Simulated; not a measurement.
**Li-Ta mixtures: scan of ordered alloys across composition, by script**

Aim: a scan of ordered alloys across composition, for Li-Ta mixtures, run from a script.

All numbers are computed with the Python package of the program. Level of theory: DFT PBEsol+D4, plane waves, PAW.

## Step 1: The structure

Li Im-3m: Symmetry: Im-3m, No. 229, cubic system. The conventional cell has a = 3.510 Å, b = 3.510 Å, c = 3.510 Å, α = 90.00°, β = 90.00°, γ = 90.00°. Li (site symmetry m-3m) has 8 Li at 3.04 Å as nearest neighbours.

LiTa Pm-3m: The structure is cubic, space group Pm-3m (No. 221). The conventional cell has a = 3.405 Å, b = 3.405 Å, c = 3.405 Å, α = 90.00°, β = 90.00°, γ = 90.00°. Ta (site symmetry m-3m) has 8 Li at 2.95 Å as nearest neighbours. Li (site symmetry m-3m) has 8 Ta at 2.95 Å as nearest neighbours.

Ta Im-3m: The structure is cubic, space group Im-3m (No. 229). Conventional cell: a = 3.300 Å, b = 3.300 Å, c = 3.300 Å, α = 90.00°, β = 90.00°, γ = 90.00°. Around Ta (site symmetry m-3m) lie 8 Ta at 2.86 Å.

No structure file is read: the coordinates are typed or built in the script.

## Step 2: The script

Contents of li.py:

```python
'''Mixing of Li and Ta on the bcc lattice, after relaxing atoms and volume at fixed cell shape.'''

from collections import Counter
import warnings

import dft as az
import numpy as np


def bcc(first, a):
    return (
        az.Lattice.bcc(a)
        .space_group(229)
        .atom(first, (0, 0, 0))
        .primitive()
    )

A_FIRST, A_LAST = 3.51, 3.3


def ground_state(name, crystal):
    calc = crystal.calculation()
    calc = calc.functional('pbesol', dispersion='d4').basis(20 * az.Ry, xc_grid=3)
    calc = calc.eigensolver('davidson', mixed_precision=False)
    calc = calc.scf(max_iterations=80).kpoints(spacing=0.39)
    calc = calc.occupations('cold', width=0.1)
    calc = calc.band_table()
    calc = calc.relax(force_tolerance=0.03, max_steps=40, fix_cell=['shape'])
    return calc.run(threads=1)


def volume_per_atom(outcome):
    return abs(np.linalg.det(outcome.lattice.cell_ang)) / len(outcome.lattice.sites)


def counts(outcome):
    return Counter(site.symbol for site in outcome.lattice.sites)


def main() -> None:
    warnings.simplefilter('ignore', az.DeckWarning)

    # ordered cells: the first k mixed sites take the second element
    phases = {}
    for k in range(2 + 1):
        a = A_FIRST + (A_LAST - A_FIRST) * k / 2
        cell = bcc('Li', a).conventional().resolved()
        sites = [site.position for site in cell.sites if site.symbol == 'Li']
        for position in sites[:k]:
            cell = cell.substitution('Ta', at=position, replaces='Li')
        phases[f'Li{2 - k}Ta{k}'] = cell.resolved()

    done = {}
    for name, crystal in phases.items():
        done[name] = ground_state(name, crystal)
        print(f'{name}: {done[name].report["energy_sigma0_ev"]:.4f} eV, {len(done[name].lattice.sites)} atoms')

    # x is the share of the second element on the mixed sites; both end members stand on this same lattice
    x = {name: counts(o)['Ta'] / (counts(o)['Li'] + counts(o)['Ta']) for name, o in done.items()}
    first, last = min(x, key=x.get), max(x, key=x.get)
    energy = {name: o.report['energy_sigma0_ev'] / len(o.lattice.sites) for name, o in done.items()}
    volume = {name: volume_per_atom(o) for name, o in done.items()}
    rows = []
    for name in sorted(done, key=x.get):
        line = lambda table: (1 - x[name]) * table[first] + x[name] * table[last]
        rows.append((name, x[name], 1000 * (energy[name] - line(energy)), volume[name], 100 * (volume[name] / line(volume) - 1)))
    print('      cell       x(Ta)  E_mix (meV/atom)  V (A^3/atom)  excess V (%)')
    for row in rows:
        print(f'{str(row[0]):>10}  {row[1]:10.3f}  {row[2]:+16.1f}  {row[3]:12.3f}  {row[4]:+12.2f}')


if __name__ == '__main__':
    main()
```

## Step 3: Running it

Launch:

```console
$ python li.py
```

Standard output:

```text
Li2Ta0: -405.9697 eV, 2 atoms
Li1Ta1: -10008.2071 eV, 2 atoms
Li0Ta2: -19613.2842 eV, 2 atoms
      cell       x(Ta)  E_mix (meV/atom)  V (A^3/atom)  excess V (%)
    Li2Ta0       0.000              +0.0        20.133         +0.00
    Li1Ta1       0.500            +709.9        14.365        -23.81
    Li0Ta2       1.000              +0.0        17.575         +0.00
```

It took 16 s on 1 thread of Arm Neoverse V1, shared host; peak memory 0.36 GiB.

Lines on the test bed's own set-up are left out of the output.

## Step 4: The runs side by side

From the records of these 3 runs:

```csv
run,system,space group at the end,energy (eV/atom),from the elements (meV/atom),final volume (Å³/atom),pressure (GPa),SCF cycles in all,CPU time (s)
1,Li (2 atoms),Im-3m,-202.9848,0.0,20.13,-0.02,29,2.6
2,LiTa (2 atoms),Pm-3m,-5004.1036,709.9,14.37,-0.01,47,7.1
3,Ta (2 atoms),Im-3m,-9806.6421,0.0,17.58,0.00,39,5
```

Energies are extrapolated to zero smearing width, as in the script. Totals carry meaning only in balanced differences at one level of theory.

## Step 5: Path of the relaxation of run 1

Step by step:

| step | energy from step 1 (eV/cell) | largest force component (eV/Å) | pressure (GPa) | volume (Å³) |
| --- | --- | --- | --- | --- |
| 1 | 0.0000 | 0.0000 | -0.85 | 43.24 |
| 2 | -0.0116 | 0.0000 | -0.31 | 41.82 |
| 3 | -0.0159 | 0.0000 | 0.00 | 41.05 |
| 4 | -0.0070 | 0.0000 | -0.24 | 41.05 |
| 5 | -0.0102 | 0.0000 | -0.01 | 40.46 |
| 6 | -0.0081 | 0.0000 | -0.08 | 40.46 |
| 7 | -0.0090 | 0.0000 | 0.00 | 40.27 |
| 8 | -0.0084 | 0.0000 | -0.02 | 40.27 |

Step 1 is the start. Steps 4, 6, 8 each repeat the geometry before them on a plane-wave basis chosen anew, so the energy can jump there without any move. The cutoff lies under the recommended one, as the log warns, so the cell and pressures carry a basis error.

|  | before | after | change |
| --- | --- | --- | --- |
| a (Å) | 3.510 | 3.428 | -2.3 % |
| b (Å) | 3.510 | 3.428 | -2.3 % |
| c (Å) | 3.510 | 3.428 | -2.3 % |
| volume (Å³/atom) | 21.62 | 20.13 | -6.9 % |
| shortest distance (Å) | 3.040 | 2.968 | -2.3 % |
| space group (0.01 Å) | Im-3m | Im-3m | same |

The run keeps the 96 symmetry operations of the start, so it could not have lowered the symmetry.

## Step 6: How the relaxation of run 3 went

The steps of the relaxation:

```
step  energy from step 1 (eV/cell)  largest force component (eV/Å)  pressure (GPa)  volume (Å³)
   1                        0.0000                          0.0000           -4.45        35.94
   2                        0.0756                          0.0000           19.12        32.63
   3                       -0.0220                          0.0000           -0.10        35.26
   4                       -0.0223                          0.0000            0.00        35.25
   5                       -0.0116                          0.0000           -0.57        35.25
   6                       -0.0134                          0.0000           -0.03        35.16
   7                       -0.0093                          0.0000           -0.05        35.16
   8                       -0.0095                          0.0000            0.00        35.15
   9                       -0.0095                          0.0000            0.00        35.15
```

Step 1 is the start. Steps 5, 7, 9 each repeat the geometry before them on a plane-wave basis chosen anew, so the energy can jump there without any move. Step 2 was tried and not accepted. The cutoff lies under the recommended one, as the log warns, so the cell and pressures carry a basis error.

|  | before | after | change |
| --- | --- | --- | --- |
| a (Å) | 3.300 | 3.276 | -0.7 % |
| b (Å) | 3.300 | 3.276 | -0.7 % |
| c (Å) | 3.300 | 3.276 | -0.7 % |
| volume (Å³/atom) | 17.97 | 17.58 | -2.2 % |
| shortest distance (Å) | 2.858 | 2.837 | -0.7 % |
| space group (0.01 Å) | Im-3m | Im-3m | same |

The run keeps the 96 symmetry operations of the start, so it could not have lowered the symmetry.

## Step 7: Summary of results

| quantity | value |
| --- | --- |
| runs compared | 3 |
| Li (run 1): relaxed volume, space group | 20.13 Å³/atom, Im-3m |
| LiTa (run 2): relaxed volume, space group | 14.37 Å³/atom, Pm-3m |
| Ta (run 3): relaxed volume, space group | 17.58 Å³/atom, Im-3m |

What this shows: Runs 1, 2, 3: each has a cutoff under the recommended one, so what rests on them isn't a property of the system. Mixing energies: +710 meV an atom at x(Ta) = 0.50 (volume -23.8 % off the straight line). All are positive, so the end members on this lattice are favoured over these cells. The cutoff lies under the one recommended for these potentials. For the metals among these cells the mesh is coarse, so their volumes and pressures are rough. Atoms and volume are relaxed with the cell's shape held, which in cells of lower than cubic symmetry can hide stresses and shift volumes. Spin-orbit coupling, which matters for elements this heavy, is left out. These are small ordered cells, with both end members on the same lattice, which need not be their own; they aren't random solutions. Differences under about 40 meV an atom lie within the error of mesh and functional. The cells are prototypes set up for this calculation and needn't exist.
